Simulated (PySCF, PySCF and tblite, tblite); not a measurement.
**[Ag(C2H4)3]+ (C6H12Ag+): a path driven as spin, and NMR exchange**

Aim: the barrier and rate of spin in [Ag(C2H4)3]+ (C6H12Ag+) (`[CH2]1=[CH2]->[Ag+]<-123(<-[CH2]=[CH2]->2)<-[CH2]=[CH2]->3`), and what it does to NMR lines.

Computed with tblite 0.8.0 (tight binding) and PySCF 2.14.0 (DFT, with response routines of our own); each step states its level. Atoms count from 0 throughout.

### 1 The starting structure

19 atoms, charge 1, multiplicity 1; geometry from: force field or distance geometry start.

Bonds of the start (Å): Ag0–C1 2.49, Ag0–C13 2.50, Ag0–C14 2.49, Ag0–C2 2.50, Ag0–C7 2.51, Ag0–C8 2.50, C13–C14 1.34, C13–H15 1.08, C13–H16 1.09, C14–H17 1.08, C14–H18 1.09, C1–C2 1.33, C1–H3 1.09, C1–H4 1.10, C2–H5 1.08, C2–H6 1.09, C7–C8 1.34, C7–H10 1.10, C7–H9 1.07, C8–H11 1.09, C8–H12 1.08.

### 2 GFN2-xTB relaxation, start minimum

The job: settings as JSON, then the geometry in Å.

```
{"job": {"xc": "GFN2-xTB", "basis": "xTB", "kind": "relax"}, "charge": 1, "multiplicity": 1}
Ag     0.002800    -0.012700    -0.012900
C      2.402400     0.006700     0.644500
C      2.411700     0.008900    -0.683100
H      2.505700     0.927600     1.213500
H      2.517300    -0.924300     1.215400
H      2.507800    -0.904500    -1.257900
H      2.500000     0.942300    -1.244400
C     -1.167300     2.113400    -0.656600
C     -1.217300     2.058400     0.679300
H     -0.410300     2.674200    -1.170600
H     -2.007600     1.762400    -1.266600
H     -2.098500     1.675200     1.196100
H     -0.498400     2.587600     1.294600
C     -1.142300    -2.127200     0.667300
C     -1.272800    -2.050200    -0.661700
H     -0.357000    -2.702600     1.144100
H     -1.939400    -1.782500     1.327500
H     -2.168300    -1.669600    -1.124600
H     -0.578400    -2.573900    -1.311300
```

The run is started by

```bash
> OMP_NUM_THREADS=1 python ens_run.py task.json out
```

One launch serves the whole session.

Output:

```text
step      E/eV     max force
  0    -608.24759    1.037
  1    -608.25905    0.794
  2    -608.26508    0.076
  3    -608.26556    0.058
  4    -608.26611    0.042
  5    -608.26629    0.029
  6    -608.26636    0.017
  7    -608.26640    0.015
  8    -608.26643    0.012
  9    -608.26646    0.013
 10    -608.26649    0.012
 11    -608.26650    0.008
 12    -608.26651    0.006
 13    -608.26651    0.004
 14    -608.26652    0.005
 15    -608.26652    0.005
 16    -608.26653    0.004
 17    -608.26653    0.003
 18    -608.26653    0.005
 19    -608.26653    0.008
 20    -608.26654    0.011
 21    -608.26656    0.009
 22    -608.26657    0.008
 23    -608.26658    0.009
 24    -608.26660    0.011
 25    -608.26662    0.016
 26    -608.26665    0.016
 27    -608.26669    0.013
 28    -608.26671    0.011
 29    -608.26673    0.014
 30    -608.26676    0.016
 31    -608.26679    0.017
 32    -608.26682    0.013
 33    -608.26685    0.012
 34    -608.26688    0.016
 35    -608.26692    0.023
 36    -608.26698    0.023
 37    -608.26704    0.024
 38    -608.26709    0.025
 39    -608.26717    0.026
 40    -608.26733    0.044
 41    -608.26767    0.072
 42    -608.26815    0.089
 43    -608.26821    0.103
 44    -608.26881    0.035
 45    -608.26901    0.026
 46    -608.26912    0.029
 47    -608.26944    0.045
 48    -608.26976    0.043
 49    -608.27041    0.071
 50    -608.27156    0.063
 51    -608.26259    0.417
 52    -608.27266    0.056
 53    -608.27340    0.053
 54    -608.26824    0.346
 55    -608.27492    0.048
 56    -608.27588    0.045
 57    -608.27516    0.178
 58    -608.27571    0.069
 59    -608.27515    0.089
 60    -608.27674    0.054
 61    -608.27793    0.046
 62    -608.26990    0.389
 63    -608.27960    0.039
 64    -608.28088    0.039
 65    -608.27028    0.410
 66    -608.28234    0.038
 67    -608.28340    0.038
 68    -608.27187    0.430
 69    -608.28485    0.046
 70    -608.28582    0.055
 71    -608.28065    0.350
 72    -608.28764    0.058
 73    -608.28860    0.067
 74    -608.28905    0.197
 75    -608.29088    0.075
 76    -608.29161    0.064
 77    -608.29340    0.068
 78    -608.29383    0.041
 79    -608.29404    0.033
 80    -608.29424    0.034
 81    -608.29466    0.038
 82    -608.29526    0.043
 83    -608.29606    0.066
 84    -608.29676    0.091
 85    -608.29823    0.087
 86    -608.29988    0.082
 87    -608.30100    0.066
 88    -608.30216    0.067
 89    -608.30302    0.059
 90    -608.30371    0.050
 91    -608.30426    0.040
 92    -608.30448    0.049
 93    -608.30461    0.057
 94    -608.30500    0.035
 95    -608.30529    0.032
 96    -608.30591    0.064
 97    -608.30645    0.073
 98    -608.30698    0.065
 99    -608.30745    0.051
100    -608.30801    0.050
101    -608.30869    0.062
102    -608.30950    0.074
103    -608.31050    0.077
104    -608.31137    0.115
105    -608.31190    0.198
106    -608.31437    0.086
107    -608.31598    0.071
108    -608.31989    0.079
109    -608.32135    0.084
110    -608.32365    0.087
111    -608.32507    0.100
112    -608.32598    0.085
113    -608.32696    0.085
114    -608.32775    0.078
115    -608.32907    0.074
116    -608.33016    0.075
117    -608.33164    0.064
118    -608.33234    0.074
119    -608.33272    0.081
120    -608.33342    0.065
121    -608.33432    0.056
122    -608.33584    0.066
123    -608.33697    0.055
124    -608.33786    0.085
125    -608.33876    0.063
126    -608.34083    0.077
127    -608.34225    0.072
128    -608.34328    0.089
129    -608.34393    0.149
130    -608.34500    0.078
131    -608.34557    0.076
132    -608.34648    0.066
133    -608.34740    0.059
134    -608.34824    0.073
135    -608.34881    0.045
136    -608.34923    0.053
137    -608.34963    0.052
138    -608.35011    0.050
139    -608.35062    0.046
140    -608.35104    0.042
141    -608.35133    0.041
142    -608.35158    0.035
143    -608.35178    0.033
144    -608.35192    0.020
145    -608.35201    0.020
146    -608.35212    0.021
147    -608.35226    0.026
148    -608.35242    0.030
149    -608.35255    0.028
150    -608.35265    0.028
151    -608.35276    0.024
152    -608.35293    0.032
153    -608.35321    0.040
154    -608.35356    0.043
155    -608.35389    0.040
156    -608.35420    0.049
157    -608.35455    0.051
158    -608.35500    0.054
159    -608.35568    0.064
160    -608.35646    0.081
161    -608.35709    0.038
162    -608.35735    0.071
163    -608.35772    0.039
164    -608.35794    0.030
165    -608.35837    0.027
166    -608.35865    0.034
167    -608.35899    0.045
168    -608.35947    0.047
169    -608.36007    0.044
170    -608.36056    0.052
171    -608.36034    0.081
172    -608.36120    0.034
173    -608.36141    0.034
174    -608.36171    0.037
175    -608.36185    0.028
176    -608.36207    0.032
177    -608.36228    0.026
178    -608.36238    0.042
179    -608.36257    0.027
180    -608.36273    0.020
181    -608.36299    0.029
182    -608.36317    0.029
183    -608.36338    0.033
184    -608.36354    0.041
185    -608.36368    0.028
186    -608.36382    0.017
187    -608.36393    0.018
188    -608.36407    0.019
189    -608.36416    0.023
190    -608.36427    0.029
191    -608.36438    0.023
192    -608.36451    0.038
193    -608.36464    0.029
194    -608.36481    0.025
195    -608.36492    0.020
196    -608.36508    0.028
197    -608.36525    0.029
198    -608.36540    0.035
199    -608.36533    0.049
200    -608.36557    0.026
201    -608.36565    0.020
202    -608.36588    0.017
203    -608.36593    0.020
204    -608.36600    0.023
205    -608.36609    0.026
206    -608.36617    0.022
207    -608.36626    0.020
208    -608.36635    0.018
209    -608.36647    0.020
210    -608.36661    0.026
211    -608.36679    0.034
212    -608.36700    0.035
213    -608.36724    0.031
214    -608.36742    0.025
215    -608.36758    0.024
216    -608.36774    0.018
217    -608.36781    0.016
218    -608.36785    0.011
219    -608.36789    0.011
220    -608.36794    0.012
221    -608.36798    0.014
222    -608.36801    0.014
223    -608.36804    0.014
224    -608.36808    0.012
225    -608.36817    0.014
226    -608.36821    0.014
227    -608.36826    0.017
228    -608.36832    0.020
229    -608.36840    0.023
230    -608.36851    0.020
231    -608.36866    0.022
232    -608.36883    0.026
233    -608.36900    0.026
234    -608.36915    0.022
235    -608.36925    0.017
236    -608.36933    0.015
237    -608.36938    0.012
238    -608.36941    0.010
239    -608.36943    0.009
240    -608.36945    0.011
241    -608.36948    0.010
242    -608.36952    0.013
243    -608.36956    0.017
244    -608.36960    0.016
245    -608.36964    0.016
246    -608.36970    0.020
247    -608.36982    0.021
248    -608.36989    0.021
249    -608.36995    0.023
250    -608.37001    0.024
251    -608.37009    0.020
252    -608.37019    0.022
253    -608.37030    0.025
254    -608.37040    0.021
255    -608.37048    0.034
256    -608.37058    0.024
257    -608.37070    0.025
258    -608.37084    0.026
259    -608.37094    0.023
260    -608.37105    0.026
261    -608.37114    0.033
262    -608.37122    0.045
263    -608.37135    0.033
264    -608.37150    0.022
265    -608.37158    0.017
266    -608.37163    0.019
267    -608.37169    0.020
268    -608.37176    0.019
269    -608.37183    0.016
270    -608.37189    0.018
271    -608.37196    0.020
272    -608.37203    0.022
273    -608.37210    0.024
274    -608.37218    0.017
275    -608.37228    0.019
276    -608.37233    0.019
277    -608.37240    0.017
278    -608.37248    0.020
279    -608.37258    0.020
280    -608.37267    0.021
281    -608.37274    0.022
282    -608.37281    0.020
283    -608.37295    0.022
284    -608.37308    0.023
285    -608.37323    0.021
286    -608.37336    0.025
287    -608.37348    0.027
288    -608.37359    0.023
289    -608.37368    0.019
290    -608.37376    0.020
291    -608.37384    0.023
292    -608.37393    0.025
293    -608.37401    0.024
294    -608.37412    0.023
295    -608.37425    0.025
296    -608.37435    0.020
297    -608.37442    0.015
298    -608.37447    0.012
299    -608.37451    0.013
300    -608.37457    0.015
301    -608.37463    0.016
302    -608.37471    0.016
303    -608.37478    0.021
304    -608.37485    0.028
305    -608.37497    0.026
306    -608.37527    0.028
307    -608.37558    0.024
308    -608.37579    0.032
309    -608.37598    0.033
310    -608.37622    0.035
311    -608.37640    0.051
312    -608.37671    0.039
313    -608.37698    0.029
314    -608.37722    0.027
315    -608.37748    0.035
316    -608.37768    0.032
317    -608.37787    0.037
318    -608.37797    0.034
319    -608.37811    0.026
320    -608.37829    0.020
321    -608.37846    0.030
322    -608.37859    0.027
323    -608.37872    0.031
324    -608.37891    0.030
325    -608.37922    0.027
326    -608.37944    0.027
327    -608.37962    0.028
328    -608.37977    0.034
329    -608.37997    0.043
330    -608.38027    0.046
331    -608.38091    0.041
332    -608.38124    0.047
333    -608.38187    0.064
334    -608.38255    0.070
335    -608.37868    0.295
336    -608.38359    0.039
337    -608.38418    0.034
338    -608.38074    0.297
339    -608.38515    0.034
340    -608.38565    0.038
341    -608.37842    0.363
342    -608.38633    0.041
343    -608.38680    0.043
344    -608.37943    0.391
345    -608.38770    0.041
346    -608.38828    0.041
347    -608.38632    0.257
348    -608.38949    0.039
349    -608.39003    0.046
350    -608.39014    0.164
351    -608.39140    0.059
352    -608.39193    0.043
353    -608.39351    0.073
354    -608.39431    0.045
355    -608.39508    0.054
356    -608.39568    0.050
357    -608.39607    0.066
358    -608.39619    0.085
359    -608.39678    0.043
360    -608.39710    0.046
361    -608.39748    0.037
362    -608.39788    0.034
363    -608.39816    0.033
364    -608.39860    0.038
365    -608.39892    0.031
366    -608.39916    0.030
367    -608.39942    0.029
368    -608.39968    0.049
369    -608.39995    0.036
370    -608.40019    0.033
371    -608.40054    0.036
372    -608.40097    0.046
373    -608.40138    0.036
374    -608.40169    0.035
375    -608.40191    0.036
376    -608.40211    0.035
377    -608.40235    0.027
378    -608.40257    0.020
379    -608.40266    0.022
380    -608.40285    0.032
381    -608.40302    0.028
382    -608.40317    0.025
383    -608.40331    0.027
384    -608.40343    0.027
385    -608.40352    0.021
386    -608.40359    0.014
387    -608.40368    0.015
388    -608.40378    0.013
389    -608.40386    0.014
390    -608.40393    0.014
391    -608.40399    0.014
392    -608.40405    0.015
393    -608.40410    0.015
394    -608.40414    0.012
395    -608.40417    0.011
396    -608.40419    0.011
397    -608.40423    0.012
398    -608.40427    0.016
399    -608.40431    0.014
400    -608.40435    0.017
401    -608.40440    0.013
402    -608.40444    0.014
403    -608.40449    0.011
404    -608.40456    0.014
405    -608.40464    0.018
406    -608.40470    0.018
407    -608.40475    0.015
408    -608.40480    0.013
409    -608.40484    0.014
410    -608.40489    0.016
411    -608.40493    0.014
412    -608.40495    0.011
413    -608.40497    0.012
414    -608.40500    0.017
415    -608.40504    0.021
416    -608.40508    0.018
417    -608.40512    0.016
418    -608.40517    0.019
419    -608.40523    0.016
420    -608.40528    0.022
421    -608.40530    0.018
422    -608.40534    0.016
423    -608.40538    0.012
424    -608.40542    0.017
425    -608.40546    0.012
426    -608.40552    0.013
427    -608.40553    0.011
428    -608.40556    0.008
429    -608.40557    0.007
430    -608.40558    0.006
431    -608.40559    0.005
432    -608.40560    0.008
433    -608.40561    0.007
434    -608.40562    0.006
435    -608.40563    0.007
436    -608.40563    0.006
437    -608.40564    0.005
438    -608.40564    0.004
439    -608.40565    0.004
440    -608.40565    0.004
441    -608.40565    0.004
442    -608.40565    0.003
443    -608.40566    0.003
444    -608.40566    0.004
445    -608.40566    0.004
446    -608.40567    0.005
447    -608.40567    0.004
448    -608.40567    0.003
449    -608.40567    0.004
450    -608.40568    0.004
451    -608.40568    0.003
```

Gain 0.158 eV; displacement 1.76 Å root mean square.

### 3 Relaxed scan, spin

The job: settings as JSON, then the geometry in Å.

```
{"job": {"xc": "GFN2-xTB", "basis": "xTB", "coordinate": [["t", [[7, 8], 0, [1, 2], 1], 0.5], ["t", [[13, 14], 0, [1, 2], 1], 0.5]], "kind": "drive"}, "charge": 1, "multiplicity": 1}
Ag    -0.000253    -0.000564    -0.003914
C      2.370569     0.656519     0.036549
C      2.363582    -0.686357    -0.018960
H      2.496771     1.252011    -0.860747
H      2.485619     1.174660     0.982074
H      2.472955    -1.282406     0.880140
H      2.483207    -1.207087    -0.962477
C     -0.585591     2.391517     0.027144
C     -1.753968     1.727297     0.022433
H     -0.155808     2.758604     0.952440
H     -0.160863     2.780243    -0.891634
H     -2.299840     1.564290    -0.900113
H     -2.294563     1.542060     0.943891
C     -0.620010    -2.384033    -0.043406
C     -1.777711    -1.701498    -0.026168
H     -0.203682    -2.753442    -0.973898
H     -0.193477    -2.783340     0.869972
H     -2.313530    -1.534377     0.901575
H     -2.323212    -1.504845    -0.942355
```

Output:

```text
point  coordinate     E/eV
  0    -73.600     -608.40014
  1    -58.500     -608.39273
  2    -43.600     -608.38026
  3    -28.500     -608.37346
  4    -13.500     -608.36645
  5      1.500     -608.36262
  6     16.500     -608.36263
  7     31.600     -608.37187
  8     46.600     -608.37999
  9     61.600     -608.39353
 10     76.500     -608.39969
 11     91.500     -608.40226
```

The highest point is number 5, 0.9 kcal/mol above the first.

### 4 Nudged elastic band, leg 1

The job, as its differences from that of step 3:

```diff
@@ -1,2 +1,2 @@
-{"job": {"xc": "GFN2-xTB", "basis": "xTB", "coordinate": [["t", [[7, 8], 0, [1, 2], 1], 0.5], ["t", [[13, 14], 0, [1, 2], 1], 0.5]], "kind": "drive"}, "charge": 1, "multiplicity": 1}
+{"job": {"xc": "GFN2-xTB", "basis": "xTB", "kind": "neb"}, "charge": 1, "multiplicity": 1}
 Ag    -0.000253    -0.000564    -0.003914
```

Output:

```text
image   E - E0 / eV
  0       0.0000
  1       0.0140
  2       0.0339
  3       0.0408
  4       0.0289
  5       0.0093
  6       0.0002
```

The highest point is number 3, 0.9 kcal/mol above the first.

### 5 Saddle search, leg 1

The job: settings as JSON, then the geometry in Å.

```
{"job": {"xc": "GFN2-xTB", "basis": "xTB", "kind": "saddle"}, "charge": 1, "multiplicity": 1}
Ag    -0.062882     0.000248     0.003411
C      2.355888     0.031248     0.678106
C      2.364232    -0.063676    -0.659414
H      2.463742     0.991249     1.169279
H      2.456548    -0.846794     1.306033
H      2.467581    -1.024179    -1.150434
H      2.479042     0.813777    -1.285683
C     -0.562866     2.335603    -0.479511
C     -1.752677     1.709188    -0.479558
H     -0.197046     2.846450     0.404614
H     -0.050189     2.551351    -1.410017
H     -2.218132     1.402414    -1.409475
H     -2.381071     1.694225     0.404143
C     -0.601038    -2.331403     0.464212
C     -1.778497    -1.681808     0.475897
H     -0.248942    -2.839204    -0.427156
H     -0.090251    -2.568983     1.390310
H     -2.234549    -1.376400     1.410881
H     -2.408895    -1.643306    -0.405640
```

Output:

```text
step      E/eV     max force
  0    -608.36493   0.0193
  1    -608.36633   0.0807
  2    -608.36621   0.0110
  3    -608.36671   0.0272
  4    -608.36704   0.0481
  5    -608.36789   0.0391
  6    -608.36824   0.0184
  7    -608.36810   0.0271
  8    -608.36790   0.0524
  9    -608.36760   0.0779
 10    -608.36781   0.0372
 11    -608.36768   0.0314
 12    -608.36670   0.0861
 13    -608.36764   0.0112
 14    -608.36758   0.0237
 15    -608.36734   0.0467
 16    -608.36744   0.0037
lowest wavenumbers (cm-1): -23.8 35.7 40.4 54.8 56.5 59.8
```

Point group C2v; 1 imaginary mode, 24i cm⁻¹, carried by C1, C2, H4, H5. Steps downhill from it reached both ends.

### 6 Shieldings, start: PBE0/def2-TZVP+pcSseg-1

The job: settings as JSON, then the geometry in Å.

```
{"job": {"kind": "nmr", "xc": "PBE0", "basis": {"default": "pcSseg-1", "Ag": "def2-TZVP"}, "pop": false}, "charge": 1, "multiplicity": 1}
Ag    -0.000253    -0.000564    -0.003914
C      2.370569     0.656519     0.036549
C      2.363582    -0.686357    -0.018960
H      2.496771     1.252011    -0.860747
H      2.485619     1.174660     0.982074
H      2.472955    -1.282406     0.880140
H      2.483207    -1.207087    -0.962477
C     -0.585591     2.391517     0.027144
C     -1.753968     1.727297     0.022433
H     -0.155808     2.758604     0.952440
H     -0.160863     2.780243    -0.891634
H     -2.299840     1.564290    -0.900113
H     -2.294563     1.542060     0.943891
C     -0.620010    -2.384033    -0.043406
C     -1.777711    -1.701498    -0.026168
H     -0.203682    -2.753442    -0.973898
H     -0.193477    -2.783340     0.869972
H     -2.313530    -1.534377     0.901575
H     -2.323212    -1.504845    -0.942355
```

Output:

```text
coarse grid: 68952 points
cycle   1  E = -380.2403057972  dE = -8.334e+00  |g| = 3.443e+00  |ddm| = 6.690e+00
cycle   2  E = -355.8921171878  dE =  2.435e+01  |g| = 6.740e+00  |ddm| = 1.411e+01
cycle   3  E = -380.7154535774  dE = -2.482e+01  |g| = 2.573e+00  |ddm| = 1.416e+01
cycle   4  E = -381.8280862211  dE = -1.113e+00  |g| = 1.507e+00  |ddm| = 3.204e+00
cycle   5  E = -382.2294100124  dE = -4.013e-01  |g| = 1.733e-01  |ddm| = 1.432e+00
cycle   6  E = -382.2341901513  dE = -4.780e-03  |g| = 1.065e-01  |ddm| = 2.393e-01
cycle   7  E = -382.2367969056  dE = -2.607e-03  |g| = 3.354e-02  |ddm| = 9.202e-02
cycle   8  E = -382.2370616927  dE = -2.648e-04  |g| = 1.027e-02  |ddm| = 2.750e-02
cycle   9  E = -382.2370794919  dE = -1.780e-05  |g| = 9.807e-04  |ddm| = 5.491e-03
cycle  10  E = -382.2370797090  dE = -2.171e-07  |g| = 4.837e-04  |ddm| = 1.357e-03
final grid: 146152 points
cycle  11  E = -382.2370290201  dE = -1.250e-07  |g| = 7.938e-04  |ddm| = 2.724e-03
cycle  12  E = -382.2370288458  dE =  1.743e-07  |g| = 1.321e-03  |ddm| = 1.347e-03
cycle  13  E = -382.2370291367  dE = -2.909e-07  |g| = 1.055e-04  |ddm| = 8.201e-04
cycle  14  E = -382.2370291393  dE = -2.616e-09  |g| = 9.792e-06  |ddm| = 7.858e-05
cycle  15  E = -382.2370291393  dE = -2.069e-11  |g| = 3.440e-06  |ddm| = 1.363e-05
converged SCF energy = -382.2370291393

GIAO shielding tensors (ppm)
atom      isotropic    diamagn.    paramagn.     s11        s22        s33       span
  0 Ag         nan         nan         nan        nan        nan        nan        nan
  1 C       65.581     256.686    -191.105    -37.406     55.487    178.660    216.066
  2 C       65.515     256.691    -191.176    -37.465     55.350    178.659    216.125
  3 H       25.588      31.595      -6.007     20.038     24.643     32.084     12.046
  4 H       25.643      31.602      -5.959     20.114     24.623     32.193     12.080
  5 H       25.593      31.615      -6.022     20.048     24.639     32.092     12.045
  6 H       25.636      31.577      -5.942     20.114     24.614     32.179     12.064
  7 C       65.386     256.686    -191.301    -37.722     55.224    178.655    216.377
  8 C       65.546     256.705    -191.159    -37.431     55.410    178.660    216.092
  9 H       25.601      31.602      -6.001     20.064     24.642     32.097     12.033
 10 H       25.620      31.590      -5.970     20.092     24.624     32.145     12.052
 11 H       25.609      31.598      -5.989     20.075     24.631     32.120     12.045
 12 H       25.622      31.605      -5.982     20.090     24.637     32.140     12.049
 13 C       65.323     256.683    -191.361    -37.793     55.105    178.656    216.449
 14 C       65.691     256.689    -190.998    -37.195     55.594    178.674    215.869
 15 H       25.613      31.571      -5.957     20.095     24.625     32.119     12.024
 16 H       25.604      31.608      -6.004     20.065     24.624     32.123     12.058
 17 H       25.627      31.613      -5.986     20.086     24.627     32.166     12.080
 18 H       25.611      31.588      -5.977     20.075     24.641     32.117     12.041
```

It took 33 s on 1 thread of Arm Neoverse V1, shared host; peak memory 0.86 GiB.

In short: HOMO -12.53 eV, LUMO -5.09 eV.

(Continued in part 2 of 2.)
